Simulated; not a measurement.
# FeCo4: from a guess to a relaxed structure

The task: take a trial cell of FeCo4 to zero force and stress.

Program: an electronic-structure code. Level of theory: DFT PBE, scalar-relativistic, plane waves, PAW. These are calculated values, not measurements.

2 further runs of the same task are left out: 1 that didn't finish, 1 set aside as unsound or not needed. Runs told in other sessions of the task aren't counted.

### 1 The system as given

It takes space group P6_3/mmc (No. 194, hexagonal). Conventional cell: a = 2.495 Å, b = 2.495 Å, c = 20.517 Å, α = 90.00°, β = 90.00°, γ = 120.00°. Fe (site symmetry -6m2) has 6 Fe at 2.50 Å and 6 Co at 2.56 Å in its first shell of neighbours. Co (site symmetry 3m) is surrounded by 12 Co at 2.47 to 2.50 Å. Co (site symmetry 3m) is surrounded by 9 Co at 2.47 to 2.50 Å and 3 Fe at 2.56 Å.

Structure file:

```cif
data_structure
_symmetry_space_group_name_H-M 'P 1'
_symmetry_Int_Tables_number 1
_cell_length_a 2.4953
_cell_length_b 2.4953
_cell_length_c 20.5172
_cell_angle_alpha 90.000
_cell_angle_beta 90.000
_cell_angle_gamma 120.000
_cell_volume 110.64
loop_
_atom_site_label
_atom_site_type_symbol
_atom_site_fract_x
_atom_site_fract_y
_atom_site_fract_z
_atom_site_occupancy
Fe1 Fe 0.33333 0.66667 0.25000 1
Fe2 Fe 0.66667 0.33333 0.75000 1
Co1 Co 0.33333 0.66667 0.04953 1
Co2 Co 0.33333 0.66667 0.45047 1
Co3 Co 0.33333 0.66667 0.64702 1
Co4 Co 0.33333 0.66667 0.85298 1
Co5 Co 0.66667 0.33333 0.14702 1
Co6 Co 0.66667 0.33333 0.35298 1
Co7 Co 0.66667 0.33333 0.54953 1
Co8 Co 0.66667 0.33333 0.95047 1
```

The start is the relaxed end of an invented cell (made as: elements ordered on the sites of the Os type, Co/Fe on Os (P6_3/mmc, No. 194)), taken up again for a closer look.

### 2 A first look at the guess

File input.yaml:

```yaml
crystal:
  lattice:
    - [2.4953341, 0.0, 0.0]
    - [-1.2476671, 2.1610228, 0.0]
    - [0.0, 0.0, 20.5172418]
  atoms:
    - { symbol: Fe, position: [0.3333333, 0.6666667, 0.25], spin: 2.73 }
    - { symbol: Fe, position: [0.6666667, 0.3333333, 0.75], spin: 2.73 }
    - { symbol: Co, position: [0.3333333, 0.6666667, 0.049526], spin: 1.87 }
    - { symbol: Co, position: [0.3333333, 0.6666667, 0.450474], spin: 1.87 }
    - { symbol: Co, position: [0.3333333, 0.6666667, 0.647023], spin: 1.87 }
    - { symbol: Co, position: [0.3333333, 0.6666667, 0.852977], spin: 1.87 }
    - { symbol: Co, position: [0.6666667, 0.3333333, 0.147023], spin: 1.87 }
    - { symbol: Co, position: [0.6666667, 0.3333333, 0.352977], spin: 1.87 }
    - { symbol: Co, position: [0.6666667, 0.3333333, 0.549526], spin: 1.87 }
    - { symbol: Co, position: [0.6666667, 0.3333333, 0.950474], spin: 1.87 }
basis:
  ecutwfc: 420
kpoints:
  mp_grid: { grid: [6, 6, 1] }
hamiltonian:
  xc: pbe
scf:
  occupations: { method: gaussian, width: 0.1 }
  lower_state_search: "off"
output:
  forces: true
  stress: true
  eigenvalues: true
  populations: true
magnetization:
  spin_polarized: true
```

On the command line:

```
dft run input.yaml --threads 4 --pin off --max-ram 8192MiB --backend cpu --events-out ev --progress --plain --runs-dir out
```

Log:

```text
Warning: RAYON_NUM_THREADS=4 ignored (pool sized by the plan → 4); use --threads N
Engine: dft, x86_64-unknown-linux-gnu
Pseudopotentials: kind: paw
Pseudopotential: Fe, paw, valence charge 16, recommended cutoff 420 eV (normal), Fe.paw
Pseudopotential: Co, paw, valence charge 17, recommended cutoff 420 eV (normal), Co.paw
Functional definition: PBE
  parameter kappa = 0.804
  parameter beta = 0.06672455060314922
  exchange = pbe_x(kappa = kappa, mu = beta*pi^2/3)
  correlation = pbe_c(beta = beta)
Crystal: 10 atoms, lattice volume = 110.639 Å³
Basis set: ecut = 420 eV, 2115 PW (Γ), exchange–correlation on 36×36×288 points (8 copies of the dense FFT grid, shifted against one another)
Bands: 114, of which v1, the nominal top of the filled ones, is band 84 counted from 1 (83 counted from 0)
Symmetry: 24 space group operations
Space group: P63/mmc (ITA 194), of the structure as read, at distance tolerance 4.8e-5 Å
Magnetic group: BNS 194.263 (UNI 1493), of the structure as read, at distance tolerance 4.8e-5 Å
k-points: 7 of 36
Non-local potential: Fe, projectors of the file, l = 0: 3, l = 1: 2, l = 2: 3, l = 3: 1
Non-local potential: Co, projectors of the file, l = 0: 3, l = 1: 2, l = 2: 3, l = 3: 1
PAW form: soft (Blöchl's): semilocal exchange-correlation on the pseudo side does not see the compensation charge
PAW one-centre angular grid: Fe, 590 points (default); XC on 64 Gauss nodes
PAW one-centre angular grid: Co, 590 points (default); XC on 64 Gauss nodes
Initial density: superposition of atomic densities (chi_scale 0.1, normalization cell)
Starting moments: Σ|m| = 20.42 μB on 10 of 10 sites
Initial wavefunctions: pseudopotential atomic-orbital guess
Functional: x = pbe(κ = 0.804, μ = 0.2195149727645171), c = pbe(β = 0.06672455060314922)
iter 1 solved again at ethr=1.13e-3 eV; its pass at ethr=3.10e-3 eV (dr2=1.90e0 eV) is discarded
SCF iter   1: F=—  HF=-49969.305848 eV  |F-HF|=—  |Δ(HF+E_count)|=         —  Δρ=4.08e-2 (↑2.65e-2 ↓4.08e-2)  dr2=1.91e0  dr2_m=5.84e-1  M=17.914 μB ∫|m|=18.271 μB  β_m=0.30  ethr=1.13e-3  ⟨swp⟩=2.4  Hψ=6991  notcnv=0
preconditioner: auto → Kerker (q_TF=auto, 2.925 Å⁻¹)  [metal: Δε(μ)=0.051 eV  Ē_g=8.888 eV  σ=0.100 eV  W_gap=0.27  n_scr=36 (ndim 8)  ℏωp=33.1 eV  f_vac=0.000  D(μ)=9.00/eV (n_scr^D=126)]
spin=Collinear: Kerker preconditioning applied to the charge; magnetization (m = ρ↑ − ρ↓) channel mixes plain (no charge-response kernel on spin).
SCF iter   2: F=—  HF=-49969.589340 eV  |F-HF|=—  |Δ(HF+E_count)|=   2.83e-1  Δρ=3.67e-2 (↑1.42e-2 ↓3.67e-2)  dr2=1.17e0  dr2_m=5.12e-1  M=18.213 μB ∫|m|=18.771 μB  β_m=0.30  ethr=1.13e-3  ⟨swp⟩=2.1  Hψ=2184  notcnv=0  defer=13
SCF iter   3: F=—  HF=-49969.814401 eV  |F-HF|=—  |Δ(HF+E_count)|=   2.25e-1  Δρ=2.51e-2 (↑2.06e-2 ↓2.51e-2)  dr2=1.82e0  dr2_m=1.99e-1  M=17.891 μB ∫|m|=18.635 μB  β_m=0.30  ethr=6.97e-4  ⟨swp⟩=2.0  Hψ=2014  notcnv=0  defer=102
SCF iter   4: F=—  HF=-49969.854641 eV  |F-HF|=—  |Δ(HF+E_count)|=   4.02e-2  Δρ=1.43e-2 (↑1.31e-2 ↓1.43e-2)  dr2=7.78e-2  dr2_m=1.76e-1  M=18.041 μB ∫|m|=18.919 μB  β_m=0.30  ethr=6.97e-4  ⟨swp⟩=2.0  Hψ=1852  notcnv=0  defer=160
SCF iter   5: F=—  HF=-49969.933592 eV  |F-HF|=—  |Δ(HF+E_count)|=   7.90e-2  Δρ=1.18e-2 (↑1.18e-2 ↓1.15e-2)  dr2=7.02e-2  dr2_m=1.24e-1  M=18.079 μB ∫|m|=19.072 μB  β_m=1.00  ethr=4.63e-5  ⟨swp⟩=2.1  Hψ=2239  notcnv=0  defer=163
SCF iter   6: F=—  HF=-49970.007234 eV  |F-HF|=—  |Δ(HF+E_count)|=   7.36e-2  Δρ=6.90e-3 (↑6.90e-3 ↓3.99e-3)  dr2=2.74e-2  dr2_m=2.34e-2  M=18.089 μB ∫|m|=19.370 μB  β_m=0.30  ethr=4.18e-5  ⟨swp⟩=2.0  Hψ=2491  notcnv=0  defer=179
SCF iter   7: F=—  HF=-49970.032342 eV  |F-HF|=—  |Δ(HF+E_count)|=   2.51e-2  Δρ=4.74e-3 (↑4.74e-3 ↓3.26e-3)  dr2=7.36e-3  dr2_m=1.48e-2  M=18.089 μB ∫|m|=19.410 μB  β_m=1.00  ethr=1.63e-5  ⟨swp⟩=1.2  Hψ=1520  notcnv=0  defer=179
SCF iter   8: F=—  HF=-49970.035981 eV  |F-HF|=—  |Δ(HF+E_count)|=   3.64e-3  Δρ=1.52e-3 (↑8.48e-4 ↓1.52e-3)  dr2=1.19e-3  dr2_m=1.05e-3  M=18.092 μB ∫|m|=19.488 μB  β_m=1.00  ethr=4.38e-6  ⟨swp⟩=2.1  Hψ=2201  notcnv=0  defer=179
SCF iter   9: F=—  HF=-49970.049129 eV  |F-HF|=—  |Δ(HF+E_count)|=   1.31e-2  Δρ=1.21e-3 (↑6.64e-4 ↓1.21e-3)  dr2=3.32e-3  dr2_m=3.54e-4  M=18.104 μB ∫|m|=19.531 μB  β_m=0.30  ethr=7.10e-7  ⟨swp⟩=2.0  Hψ=2591  notcnv=0  defer=179
Mixer restart at iter 9: flushing history
spin-set hold released at iteration 9 (site moments contracting): the magnetisation degrees of freedom join the quasi-Newton model from the next iteration; the mixer history was flushed
SCF iter  10: F=—  HF=-49970.057841 eV  |F-HF|=—  |Δ(HF+E_count)|=   8.71e-3  Δρ=1.13e-3 (↑4.89e-4 ↓1.13e-3)  dr2=3.42e-3  dr2_m=1.84e-4  M=18.091 μB ∫|m|=19.530 μB  β_m=0.56  ethr=7.10e-7  ⟨swp⟩=2.0  Hψ=2520  notcnv=0  defer=179
SCF iter  11: F=—  HF=-49970.066070 eV  |F-HF|=—  |Δ(HF+E_count)|=   8.23e-3  Δρ=3.12e-3 (↑2.76e-3 ↓3.12e-3)  dr2=5.28e-2  dr2_m=2.04e-3  M=18.154 μB ∫|m|=19.609 μB  β_m=0.58  ethr=7.10e-7  ⟨swp⟩=2.0  Hψ=2624  notcnv=0  defer=179  recentre
SCF iter  12: F=—  HF=-49970.066753 eV  |F-HF|=—  |Δ(HF+E_count)|=   6.83e-4  Δρ=1.29e-3 (↑7.67e-4 ↓1.29e-3)  dr2=2.78e-3  dr2_m=4.07e-4  M=18.120 μB ∫|m|=19.591 μB  β_m=0.61  ethr=7.10e-7  ⟨swp⟩=2.0  Hψ=2600  notcnv=0  defer=180
SCF iter  13: F=—  HF=-49970.067139 eV  |F-HF|=—  |Δ(HF+E_count)|=   3.86e-4  Δρ=1.86e-3 (↑9.50e-4 ↓1.86e-3)  dr2=6.52e-3  dr2_m=9.24e-4  M=18.135 μB ∫|m|=19.616 μB  β_m=0.62  ethr=7.10e-7  ⟨swp⟩=2.0  Hψ=2305  notcnv=0  defer=182
SCF iter  14: F=—  HF=-49970.067178 eV  |F-HF|=—  |Δ(HF+E_count)|=   3.93e-5  Δρ=6.08e-4 (↑3.94e-4 ↓6.08e-4)  dr2=8.63e-4  dr2_m=5.47e-5  M=18.133 μB ∫|m|=19.619 μB  β_m=0.55  ethr=7.10e-7  ⟨swp⟩=2.1  Hψ=2025  notcnv=0  defer=182
SCF iter  15: F=—  HF=-49970.067113 eV  |F-HF|=—  |Δ(HF+E_count)|=   6.53e-5  Δρ=5.79e-4 (↑9.71e-5 ↓5.79e-4)  dr2=1.12e-3  dr2_m=6.56e-5  M=18.139 μB ∫|m|=19.629 μB  β_m=0.67  ethr=5.14e-7  ⟨swp⟩=2.0  Hψ=1948  notcnv=0  defer=182
SCF iter  16: F=—  HF=-49970.067104 eV  |F-HF|=—  |Δ(HF+E_count)|=   8.97e-6  Δρ=2.21e-4 (↑1.03e-4 ↓2.21e-4)  dr2=1.49e-4  dr2_m=1.16e-5  M=18.148 μB ∫|m|=19.638 μB  β_m=0.82  ethr=5.14e-7  ⟨swp⟩=1.0  Hψ=1400  notcnv=0  defer=182
SCF iter  17: F=—  HF=-49970.067132 eV  |F-HF|=—  |Δ(HF+E_count)|=   2.82e-5  Δρ=4.15e-5 (↑4.15e-5 ↓3.96e-5)  dr2=4.51e-6  dr2_m=3.59e-8  M=18.153 μB ∫|m|=19.642 μB  β_m=0.89  ethr=8.86e-8  ⟨swp⟩=1.1  Hψ=1402  notcnv=0  defer=182
SCF iter  18: F=—  HF=-49970.067093 eV  |F-HF|=—  |Δ(HF+E_count)|=   3.93e-5  Δρ=5.38e-5 (↑2.73e-5 ↓5.38e-5)  dr2=1.57e-5  dr2_m=2.26e-7  M=18.152 μB ∫|m|=19.641 μB  β_m=0.89  ethr=2.69e-9  ⟨swp⟩=2.0  Hψ=1969  notcnv=0  defer=182
SCF iter  19: F=—  HF=-49970.067093 eV  |F-HF|=—  |Δ(HF+E_count)|=   2.26e-7  Δρ=2.22e-5 (↑1.36e-5 ↓2.22e-5)  dr2=2.46e-6  dr2_m=2.36e-8  M=18.153 μB ∫|m|=19.642 μB  β_m=0.95  ethr=2.69e-9  ⟨swp⟩=1.0  Hψ=1400  notcnv=0  defer=182
SCF iter  20: F=-49970.067093 eV  HF=-49970.067093 eV  |F-HF|=6.36e-8  |Δ(HF+E_count)|=   5.11e-8  Δρ=5.16e-6 (↑1.96e-6 ↓5.16e-6)  dr2=6.52e-8  dr2_m=4.15e-9  M=18.153 μB ∫|m|=19.642 μB  ethr=5.95e-11  ⟨swp⟩=8.8  Hψ=6912  notcnv=0
SCF 1 converged in 20 iterations: F = -49970.067093 eV  dr2 = 6.52e-8
SCF converged after 20 iterations
Magnetization: 18.1529 μB (93.0764 up, 74.9236 down)
Absolute magnetization: 19.6468 μB (∫|ρ↑−ρ↓|, with the PAW one-centre terms)
Spin contamination: 0.2852 ħ² per cell (⟨S²⟩ above its minimum at these occupations)
Per-site moments (μB) at R_I (Å): [(2.5370626841590185, 1.0293253349382794), (2.5370626841590176, 1.0293253349382794), (1.7032785559702193, 1.0168808904695537), (1.7032785559702175, 1.0168808904695537), (1.7320542143135036, 1.0168808904695543), (1.7320542143135031, 1.0168808904695543), (1.732054214313504, 1.0168808904695537), (1.7320542143135036, 1.0168808904695537), (1.7032785559702188, 1.0168808904695543), (1.7032785559702186, 1.0168808904695543)]
Free energy (F): -49970.067093 eV
Harris-Foulkes:  -49970.067093 eV  (|F-HF|=6.36e-8)
Internal energy: -49970.019726 eV  (E = F + TS)
E sigma→0 (E₀):  -49970.043409 eV
Entropy (-TS):   -0.047367 eV (-4.737 meV/atom)
Fermi energy:    18.443463 eV
--- Per-component energies (eV) ---
  E_band       = -2405.602028
  E_kinetic    = 4327.947000
  E_local      = -27158.709987  (includes V_loc(G=0)·N_el)
  E_nonlocal   = 4074.172124
  E_hartree    = 11402.319373
  E_xc         = -1506.743050
  E_vxc        = -1943.637518  (∫ρ·V_xc dr)
  E_paw        = -14856.492689  (= ΣΔE_a)
  E_vpaw       = -4510.014215  (= ΣTr[D̂ρ^β])
  E_aug_tail   = 0.002368  (compensation charges beyond the density's cutoff)
  E_ewald      = -26252.514864
  E_smearing   = -0.047367  (= −TS)
  E_closure    = 0.000000  (closes the sum)
  Σ components = -49970.067093   (vs F -49970.067093, Δ=0.00e0)
--- Forces (eV/Å), atoms counted from 1 ---
  atom   1  Fe    -0.00000000     0.00000000     0.00000000
  atom   2  Fe    -0.00000000    -0.00000000     0.00000000
  atom   3  Co     0.00000000     0.00000000     0.02927053
  atom   4  Co     0.00000000     0.00000000    -0.02927053
  atom   5  Co     0.00000000     0.00000000    -0.01200532
  atom   6  Co     0.00000000     0.00000000     0.01200532
  atom   7  Co     0.00000000    -0.00000000    -0.01200532
  atom   8  Co     0.00000000    -0.00000000     0.01200532
  atom   9  Co    -0.00000000    -0.00000000     0.02927053
  atom  10  Co    -0.00000000    -0.00000000    -0.02927053
  max |Σ_I F_I| component: 1.39e-17 eV/Å
--- Stress (GPa, compression-positive) ---
       -0.340652       0.000000       0.000000
        0.000000      -0.340652       0.000000
        0.000000       0.000000       1.556804
  P = ⅓ Tr σ = 0.2918 GPa (2.918 kbar)
--- Band table (eV; the first three rows and the last of 14) ---
  k-point 0 ↑: bands = ["-77.5900", "-77.5900", "-77.5789", "-77.5788", "-77.5586", "-77.5586", "-77.5431", "-77.5431", "-69.7275", "-69.7275", "-40.9565", "-40.9562", "-40.8664", "-40.8653", "-40.7534", "-40.7520", "-40.7172", "-40.7172", "-40.7171", "-40.7171", "-40.7131", "-40.7131", "-40.7131", "-40.7131", "-40.6892", "-40.6892", "-40.6892", "-40.6892", "-40.6870", "-40.6864", "-40.6709", "-40.6709", "-40.6709", "-40.6709", "-35.8361", "-35.8361", "-35.5396", "-35.5396", "-35.5396", "-35.5396", "9.5478", "9.8518", "10.0334", "10.9707", "11.0950", "12.4261", "12.4296", "13.1931", "13.2362", "13.3431", "15.5344", "15.5992", "15.6373", "15.7145", "15.7697", "15.7697", "15.7747", "15.7877", "15.8039", "15.8039", "15.8077", "15.8077", "15.8143", "15.8143", "15.8460", "15.9105", "15.9105", "15.9190", "15.9190", "16.0155", "16.0155", "16.0898", "16.0898", "16.2349", "16.2349", "16.2685", "16.2685", "16.5949", "16.5949", "16.7496", "16.7496", "16.8442", "16.8633", "16.8633", "17.0312", "17.1193", "17.1193", "17.2581", "17.2581", "17.4732", "17.4732", "17.5098", "17.5098", "17.6051", "17.6051", "17.6799", "17.6799", "17.6830", "17.6830", "18.1363", "24.5129", "26.3821", "26.6636", "30.4742", "30.5596", "34.8894", "35.3637", "39.2790", "39.7056", "40.0796", "40.4436", "40.5533", "40.5994", "40.6221"]
  k-point 1 ↑: bands = ["-77.5787", "-77.5786", "-77.5691", "-77.5691", "-77.5511", "-77.5511", "-77.5373", "-77.5373", "-69.7136", "-69.7136", "-40.9359", "-40.9357", "-40.8631", "-40.8625", "-40.7875", "-40.7867", "-40.7780", "-40.7778", "-40.7543", "-40.7542", "-40.7387", "-40.7384", "-40.7343", "-40.7343", "-40.7286", "-40.7286", "-40.7100", "-40.7096", "-40.7027", "-40.7027", "-40.6894", "-40.6891", "-40.6819", "-40.6819", "-35.8244", "-35.8244", "-35.6270", "-35.6270", "-35.5605", "-35.5605", "10.4953", "10.7688", "10.9552", "11.7992", "11.9322", "13.1370", "13.1543", "13.7846", "13.8612", "13.8703", "15.0283", "15.1037", "15.2630", "15.2857", "15.3556", "15.3913", "15.4125", "15.4531", "15.5024", "15.6259", "15.6573", "15.7074", "15.7933", "15.8354", "15.9390", "15.9628", "16.0407", "16.0931", "16.1029", "16.1478", "16.1505", "16.1966", "16.2552", "16.2651", "16.3024", "16.3580", "16.3635", "16.3755", "16.4649", "16.5068", "16.5688", "16.6609", "16.7645", "16.7936", "16.7963", "16.8621", "17.1122", "17.1898", "17.2962", "17.4058", "17.4851", "17.4975", "17.6717", "17.7198", "17.7584", "18.1047", "18.1242", "19.4732", "19.4969", "20.8845", "24.6948", "26.9138", "27.1641", "31.1162", "31.2015", "34.6422", "34.8777", "35.0365", "35.5208", "35.7868", "35.8786", "36.0858", "37.3540", "37.4583"]
  k-point 2 ↑: bands = ["-77.5544", "-77.5544", "-77.5489", "-77.5489", "-77.5368", "-77.5368", "-77.5271", "-77.5271", "-69.6857", "-69.6857", "-40.9276", "-40.9275", "-40.9092", "-40.9091", "-40.8972", "-40.8969", "-40.8643", "-40.8642", "-40.8442", "-40.8437", "-40.7770", "-40.7767", "-40.7679", "-40.7679", "-40.7593", "-40.7592", "-40.7295", "-40.7295", "-40.7268", "-40.7268", "-40.7132", "-40.7131", "-40.7049", "-40.7049", "-35.8009", "-35.8009", "-35.7996", "-35.7996", "-35.6021", "-35.6021", "12.7112", "12.7842", "12.9290", "13.1920", "13.2812", "13.7184", "13.7639", "14.0602", "14.0791", "14.1199", "14.4058", "14.4402", "14.5016", "14.6823", "14.7565", "15.0215", "15.0427", "15.1580", "15.2039", "15.3845", "15.9229", "15.9360", "15.9913", "16.0040", "16.0068", "16.0955", "16.1489", "16.1771", "16.2910", "16.3774", "16.5176", "16.5342", "16.5784", "16.6928", "16.7736", "16.8975", "16.9266", "17.2440", "17.2749", "17.3228", "17.3590", "17.3704", "17.4013", "17.4418", "17.4769", "17.5165", "17.5224", "17.5924", "17.6433", "17.7698", "17.8324", "17.8391", "17.8426", "17.8613", "17.8937", "19.3856", "19.4052", "21.7849", "21.8156", "24.5808", "25.1429", "27.5983", "27.8086", "28.0585", "28.8526", "29.0012", "29.0688", "29.1410", "30.2427", "30.3753", "33.0162", "33.1449", "33.5740", "33.6309"]
  k-point 6 ↓: bands = ["-75.4429", "-75.4429", "-75.4428", "-75.4428", "-75.4114", "-75.4114", "-75.4114", "-75.4114", "-66.6961", "-66.6961", "-38.8762", "-38.8762", "-38.8762", "-38.8762", "-38.8655", "-38.8654", "-38.8309", "-38.8308", "-38.8243", "-38.8243", "-38.8240", "-38.8240", "-38.7893", "-38.7892", "-38.7737", "-38.7736", "-38.7181", "-38.7181", "-38.7181", "-38.7181", "-38.6826", "-38.6826", "-38.6822", "-38.6822", "-32.9361", "-32.9361", "-32.9351", "-32.9350", "-32.8053", "-32.8053", "15.5726", "15.5965", "15.6800", "15.6800", "15.7092", "15.7092", "15.7691", "15.7993", "15.8278", "15.8335", "15.9174", "15.9174", "16.0052", "16.0052", "16.1378", "16.1548", "16.1913", "16.1913", "16.2106", "16.2368", "16.8348", "16.8348", "16.9361", "16.9361", "17.1347", "17.1347", "17.2059", "17.2059", "17.5283", "17.5283", "18.1616", "18.1711", "18.3416", "18.3633", "18.5158", "18.7667", "18.8105", "19.2985", "19.4785", "19.4785", "19.5028", "19.5028", "19.5775", "19.6143", "19.6143", "19.7602", "19.7602", "19.8298", "20.1611", "20.1611", "23.8801", "24.2879", "24.5447", "24.5447", "24.5498", "24.5498", "24.6409", "24.7311", "24.7311", "24.8286", "24.8286", "25.3345", "25.3345", "25.6440", "25.9449", "27.3880", "27.5789", "28.8114", "28.8114", "29.0102", "29.0102", "29.4078", "29.5080", "30.2257"]
--- Löwdin populations: 10 sites ---
  site symbol       q [e]    m [muB]
     0     Fe     15.7991     2.5924
     1     Fe     15.7991     2.5924
     2     Co     16.7884     1.6863
     3     Co     16.7884     1.6863
     4     Co     16.7757     1.7129
     5     Co     16.7757     1.7129
     6     Co     16.7757     1.7129
     7     Co     16.7757     1.7129
     8     Co     16.7884     1.6863
     9     Co     16.7884     1.6863
  spilling = 0.012772 (of n_electrons = 168.000000)
```

Wall time 6.2 s (4 threads of Intel Xeon Platinum 8375C at 2.90GHz (Ice Lake), shared host); peak memory 0.7 GiB.

By site:

| atom | moment in the atom's sphere (μB) | Löwdin electrons |
| --- | --- | --- |
| Fe1 | 2.54 | 15.80 |
| Fe2 | 2.54 | 15.80 |
| Co3 | 1.70 | 16.79 |
| Co4 | 1.70 | 16.79 |
| Co5 | 1.73 | 16.78 |
| Co6 | 1.73 | 16.78 |
| Co7 | 1.73 | 16.78 |
| Co8 | 1.73 | 16.78 |
| Co9 | 1.70 | 16.79 |
| Co10 | 1.70 | 16.79 |

The Löwdin counts miss 2.15 of the 168 electrons, which the atomic orbitals do not span, so they are no charges.

From the probe: pressure 0.3 GPa, largest force 0.03 eV/Å, gap on this mesh none (metal). The relaxation goes to the converged mesh at once.

(Part 1 of 2 ends here.)
